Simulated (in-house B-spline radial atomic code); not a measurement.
# Ag¹⁴⁺: excited configurations

Wanted: excitation energies of Ag¹⁴⁺ as differences of total energies (ΔSCF).

Method: Dirac-Hartree-Fock, average of configuration, Fermi nucleus, basis-set limit. Code: in-house B-spline radial atomic code version 1.

**1. What is computed**

```
element       : silver (Z = 47)
charge        : +14
electrons     : 33
configuration : [Ar] 3d10 4s2 4p3
Hamiltonian   : Dirac-Coulomb
nucleus       : Fermi, rms radius 4.545 fm
```

The outer shells:

[Ar] 3d10 4s2 4p3
```
[Ar] core
3d [↑↓][↑↓][↑↓][↑↓][↑↓]
4s [↑↓]
4p [↑ ][↑ ][↑ ]
```

The boxes draw the filling by Hund's rule, which heavy ions in jj coupling don't follow; these runs average over all states of the configuration.

Settings of the run:

```ini
Z = 47
electrons = 33.0
configuration = [Ar] 3d10 4s2 4p3
hamiltonian = dirac
method = hf
spin_polarised = False
nucleus = fermi
rms_radius = 4.5454
mass_number = 107
atomic_mass = 106.905091509
speed_of_light = 137.035999084
```

From the earlier run of the reference: total energy -5245.584059 hartree. Levels, eight at most:

| orbital | occupation | energy (eV) | <r> (bohr) |
| --- | --- | --- | --- |
| 3s1/2 | 2 | -1067.21 | 0.3637 |
| 3p1/2 | 2 | -952.50 | 0.3561 |
| 3p3/2 | 4 | -919.89 | 0.3663 |
| 3d3/2 | 4 | -720.38 | 0.3383 |
| 3d5/2 | 6 | -713.87 | 0.3416 |
| 4s1/2 | 2 | -393.44 | 0.8243 |
| 4p1/2 | 1 | -354.55 | 0.8494 |
| 4p3/2 | 2 | -347.33 | 0.8664 |

**2. [Ne] 3s2 3p5 3d10 4s2 4p3 4d1**

Changes to the settings of step 1:

```diff
@@ -2,3 +2,3 @@
 electrons = 33.0
-configuration = [Ar] 3d10 4s2 4p3
+configuration = [Ne] 3s2 3p5 3d10 4s2 4p3 4d1
 hamiltonian = dirac
```

Main fields of the result record, rounded:

```text
{
  "status": "converged",
  "iterations": 9,
  "energy [hartree]": {"total": -5222.18376159, "kinetic": 5469.21390579, "nuclear": -12236.7371009, "coulomb": 1676.40856306, "exact_exchange": -131.069129578},
  "breit [hartree]": {"gaunt": 3.913683, "retardation": -0.3923123, "frequency_dependence": -0.03009841},
  "qed [hartree]": {"self_energy": 2.687393, "uehling": -0.3339054, "wichmann_kroll": 0.006174329},
  "recoil [hartree]": 0.01866979,
  "total_with_corrections [hartree]": -5216.31415767,
  "orbitals [hartree, bohr; first row names the columns]": [
    ["name", "occ", "eps", "<r>"],
    ["1s1/2", 2.0, -957.12496, 0.031098],
    ["2s1/2", 2.0, -155.54628, 0.13413],
    ["2p1/2", 2.0, -145.12491, 0.11418],
    ["2p3/2", 4.0, -138.63305, 0.1192],
    ["3s1/2", 2.0, -39.906667, 0.36181],
    ["3p1/2", 1.6667, -35.877996, 0.35295],
    ["3p3/2", 3.3333, -34.666237, 0.36283],
    ["3d3/2", 4.0, -27.346046, 0.33446],
    ["3d5/2", 6.0, -27.103494, 0.33763],
    ["4s1/2", 2.0, -14.754217, 0.81352],
    ["4p1/2", 1.0, -13.319316, 0.83747],
    ["4p3/2", 2.0, -13.042891, 0.85422],
    ["4d3/2", 0.4, -10.666317, 0.90138],
    ["4d5/2", 0.6, -10.617554, 0.90625]
  ],
  "sum_r [bohr^k]": {"-1": 260.3583, "1": 11.9978, "2": 7.376699},
  "energy_minus_base [hartree]": 23.4002972,
  "energy_minus_base_with_corrections [hartree]": 23.3683923
}
```

Wall time 0.91 s (1 thread, shared host).

energy_minus_base is the energy less that of the reference run.

**3. Run with [Ar] 3d10 4s1 4p3 5f1**

Changes to the settings of step 2:

```diff
@@ -2,3 +2,3 @@
 electrons = 33.0
-configuration = [Ne] 3s2 3p5 3d10 4s2 4p3 4d1
+configuration = [Ar] 3d10 4s1 4p3 5f1
 hamiltonian = dirac
```

From the record:

```text
{
  "status": "converged",
  "iterations": 9,
  "energy [hartree]": {"total": -5236.0794058, "kinetic": 5483.34794422, "nuclear": -12275.0253759, "coulomb": 1689.2998054, "exact_exchange": -133.701779497},
  "breit [hartree]": {"gaunt": 3.944812, "retardation": -0.3971586, "frequency_dependence": -0.03078629},
  "qed [hartree]": {"self_energy": 2.68112, "uehling": -0.3330454, "wichmann_kroll": 0.006158764},
  "recoil [hartree]": 0.01865283,
  "total_with_corrections [hartree]": -5230.18965259,
  "orbitals [hartree, bohr; first row names the columns]": [
    ["name", "occ", "eps", "<r>"],
    ["1s1/2", 2.0, -956.28444, 0.031101],
    ["2s1/2", 2.0, -154.94057, 0.13422],
    ["2p1/2", 2.0, -144.51748, 0.11411],
    ["2p3/2", 4.0, -138.03317, 0.11912],
    ["3s1/2", 2.0, -39.771116, 0.36394],
    ["3p1/2", 2.0, -35.585246, 0.35569],
    ["3p3/2", 4.0, -34.383979, 0.36577],
    ["3d3/2", 4.0, -27.069233, 0.33763],
    ["3d5/2", 6.0, -26.828913, 0.3409],
    ["4s1/2", 1.0, -14.916193, 0.81648],
    ["4p1/2", 1.0, -13.351148, 0.84176],
    ["4p3/2", 2.0, -13.079325, 0.85855],
    ["5f5/2", 0.42857, -4.9398879, 1.8607],
    ["5f7/2", 0.57143, -4.9378016, 1.8619]
  ],
  "sum_r [bohr^k]": {"-1": 261.173, "1": 12.57035, "2": 9.896205},
  "energy_minus_base [hartree]": 9.50465301,
  "energy_minus_base_with_corrections [hartree]": 9.49289741
}
```

It took 1.2 s on 1 thread, shared host.

**4. [Ar] 3d9 4s2 4p3 7p1**

Changes to the settings of step 3:

```diff
@@ -2,3 +2,3 @@
 electrons = 33.0
-configuration = [Ar] 3d10 4s1 4p3 5f1
+configuration = [Ar] 3d9 4s2 4p3 7p1
 hamiltonian = dirac
```

From the record:

```text
{
  "status": "converged",
  "iterations": 9,
  "energy [hartree]": {"total": -5222.55797666, "kinetic": 5471.04757196, "nuclear": -12211.0109432, "coulomb": 1648.73285254, "exact_exchange": -131.327457962},
  "breit [hartree]": {"gaunt": 3.941622, "retardation": -0.396627, "frequency_dependence": -0.03083631},
  "qed [hartree]": {"self_energy": 2.689391, "uehling": -0.3339668, "wichmann_kroll": 0.006175679},
  "recoil [hartree]": 0.01871108,
  "total_with_corrections [hartree]": -5216.66350618,
  "orbitals [hartree, bohr; first row names the columns]": [
    ["name", "occ", "eps", "<r>"],
    ["1s1/2", 2.0, -957.79079, 0.031103],
    ["2s1/2", 2.0, -156.54039, 0.13415],
    ["2p1/2", 2.0, -146.0978, 0.11405],
    ["2p3/2", 4.0, -139.61291, 0.11905],
    ["3s1/2", 2.0, -40.925691, 0.36091],
    ["3p1/2", 2.0, -36.70441, 0.35287],
    ["3p3/2", 4.0, -35.482308, 0.36276],
    ["3d3/2", 3.6, -28.317273, 0.33308],
    ["3d5/2", 5.4, -28.071592, 0.33624],
    ["4s1/2", 2.0, -15.392719, 0.80567],
    ["4p1/2", 1.0, -13.939731, 0.82672],
    ["4p3/2", 2.0, -13.655787, 0.84293],
    ["7p1/2", 0.33333, -3.1072839, 3.5757],
    ["7p3/2", 0.66667, -3.078366, 3.6099]
  ],
  "sum_r [bohr^k]": {"-1": 259.811, "1": 14.6506, "2": 20.79664},
  "energy_minus_base [hartree]": 23.0260822,
  "energy_minus_base_with_corrections [hartree]": 23.0190438
}
```

Wall time 1.1 s (1 thread, shared host).

**5. [Ne] 3s2 3p5 3d10 4s2 4p3 5f1**

Changes to the settings of step 4:

```diff
@@ -2,3 +2,3 @@
 electrons = 33.0
-configuration = [Ar] 3d9 4s2 4p3 7p1
+configuration = [Ne] 3s2 3p5 3d10 4s2 4p3 5f1
 hamiltonian = dirac
```

From the record:

```text
{
  "status": "converged",
  "iterations": 9,
  "energy [hartree]": {"total": -5216.55847076, "kinetic": 5463.63390958, "nuclear": -12209.5483336, "coulomb": 1660.03769073, "exact_exchange": -130.681737508},
  "breit [hartree]": {"gaunt": 3.911393, "retardation": -0.3918632, "frequency_dependence": -0.03011701},
  "qed [hartree]": {"self_energy": 2.687828, "uehling": -0.3339531, "wichmann_kroll": 0.006175209},
  "recoil [hartree]": 0.0186649,
  "total_with_corrections [hartree]": -5210.69034313,
  "orbitals [hartree, bohr; first row names the columns]": [
    ["name", "occ", "eps", "<r>"],
    ["1s1/2", 2.0, -957.71324, 0.031098],
    ["2s1/2", 2.0, -156.12442, 0.13411],
    ["2p1/2", 2.0, -145.70664, 0.11416],
    ["2p3/2", 4.0, -139.21351, 0.11918],
    ["3s1/2", 2.0, -40.40385, 0.36148],
    ["3p1/2", 1.6667, -36.377651, 0.35256],
    ["3p3/2", 3.3333, -35.163103, 0.3624],
    ["3d3/2", 4.0, -27.84866, 0.33395],
    ["3d5/2", 6.0, -27.605185, 0.33711],
    ["4s1/2", 2.0, -15.103071, 0.80797],
    ["4p1/2", 1.0, -13.649022, 0.8306],
    ["4p3/2", 2.0, -13.367069, 0.84701],
    ["5f5/2", 0.42857, -4.9987749, 1.8366],
    ["5f7/2", 0.57143, -4.9963497, 1.8378]
  ],
  "sum_r [bohr^k]": {"-1": 259.7798, "1": 12.89035, "2": 10.23785},
  "energy_minus_base [hartree]": 29.0255881,
  "energy_minus_base_with_corrections [hartree]": 28.9922069
}
```

It took 1.3 s on 1 thread, shared host.

**6. Configuration [Ar] 3d10 4s1 4p3 4d1**

Changes to the settings of step 5:

```diff
@@ -2,3 +2,3 @@
 electrons = 33.0
-configuration = [Ne] 3s2 3p5 3d10 4s2 4p3 5f1
+configuration = [Ar] 3d10 4s1 4p3 4d1
 hamiltonian = dirac
```

From the record:

```text
{
  "status": "converged",
  "iterations": 9,
  "energy [hartree]": {"total": -5241.55497331, "kinetic": 5488.78926725, "nuclear": -12301.8121093, "coulomb": 1705.51004373, "exact_exchange": -134.042175035},
  "breit [hartree]": {"gaunt": 3.947011, "retardation": -0.3975773, "frequency_dependence": -0.03076576},
  "qed [hartree]": {"self_energy": 2.680805, "uehling": -0.3330118, "wichmann_kroll": 0.006158141},
  "recoil [hartree]": 0.01865625,
  "total_with_corrections [hartree]": -5235.6636983,
  "orbitals [hartree, bohr; first row names the columns]": [
    ["name", "occ", "eps", "<r>"],
    ["1s1/2", 2.0, -955.70644, 0.031101],
    ["2s1/2", 2.0, -154.37235, 0.13424],
    ["2p1/2", 2.0, -143.94561, 0.11413],
    ["2p3/2", 4.0, -137.46252, 0.11914],
    ["3s1/2", 2.0, -39.281745, 0.36426],
    ["3p1/2", 2.0, -35.093433, 0.35608],
    ["3p3/2", 4.0, -33.894894, 0.36619],
    ["3d3/2", 4.0, -26.574793, 0.33816],
    ["3d5/2", 6.0, -26.335391, 0.34144],
    ["4s1/2", 1.0, -14.571914, 0.82214],
    ["4p1/2", 1.0, -13.026964, 0.84885],
    ["4p3/2", 2.0, -12.760602, 0.86598],
    ["4d3/2", 0.4, -10.454687, 0.91866],
    ["4d5/2", 0.6, -10.408033, 0.92357]
  ],
  "sum_r [bohr^k]": {"-1": 261.7429, "1": 11.66682, "2": 6.958217},
  "energy_minus_base [hartree]": 4.0290855,
  "energy_minus_base_with_corrections [hartree]": 4.01885171
}
```

Wall time 0.75 s (1 thread, shared host).

**7. All configurations in order**

| net move | configuration | energy above the reference (eV) | with Breit, QED, recoil (eV) | largest <r> (bohr) |
| --- | --- | --- | --- | --- |
| 4s → 4d | [Ar] 3d10 4s1 4p3 4d1 | 109.64 | 109.36 | 0.924 |
| 4s → 5f | [Ar] 3d10 4s1 4p3 5f1 | 258.63 | 258.31 | 1.86 |
| 3d → 7p | [Ar] 3d9 4s2 4p3 7p1 | 626.57 | 626.38 | 3.61 |
| 3p → 4d | [Ne] 3s2 3p5 3d10 4s2 4p3 4d1 | 636.75 | 635.89 | 0.906 |
| 3p → 5f | [Ne] 3s2 3p5 3d10 4s2 4p3 5f1 | 789.83 | 788.92 | 1.84 |

Quantum defects of the promoted electron, δ = n − ζ/√(−2ε) with ζ = 15 and ε its orbital energy in hartree:

| promotion | δ |
| --- | --- |
| 4s → 5f | 0.227 |
| 3d → 7p | 0.964 |
| 3p → 5f | 0.255 |

The energies run from 109.64 eV (4s → 4d) to 789.83 eV (3p → 5f). 3 of them lie more than 2 % above the ionisation threshold that Koopmans' theorem gives (347.33 eV), where such states can decay by emitting an electron. Two partly filled shells share a symmetry and can mix in the average, which may lower the energy, for: 3d → 7p; 3p → 4d; 3p → 5f. These are averages over configurations, without correlation, not spectroscopic levels.
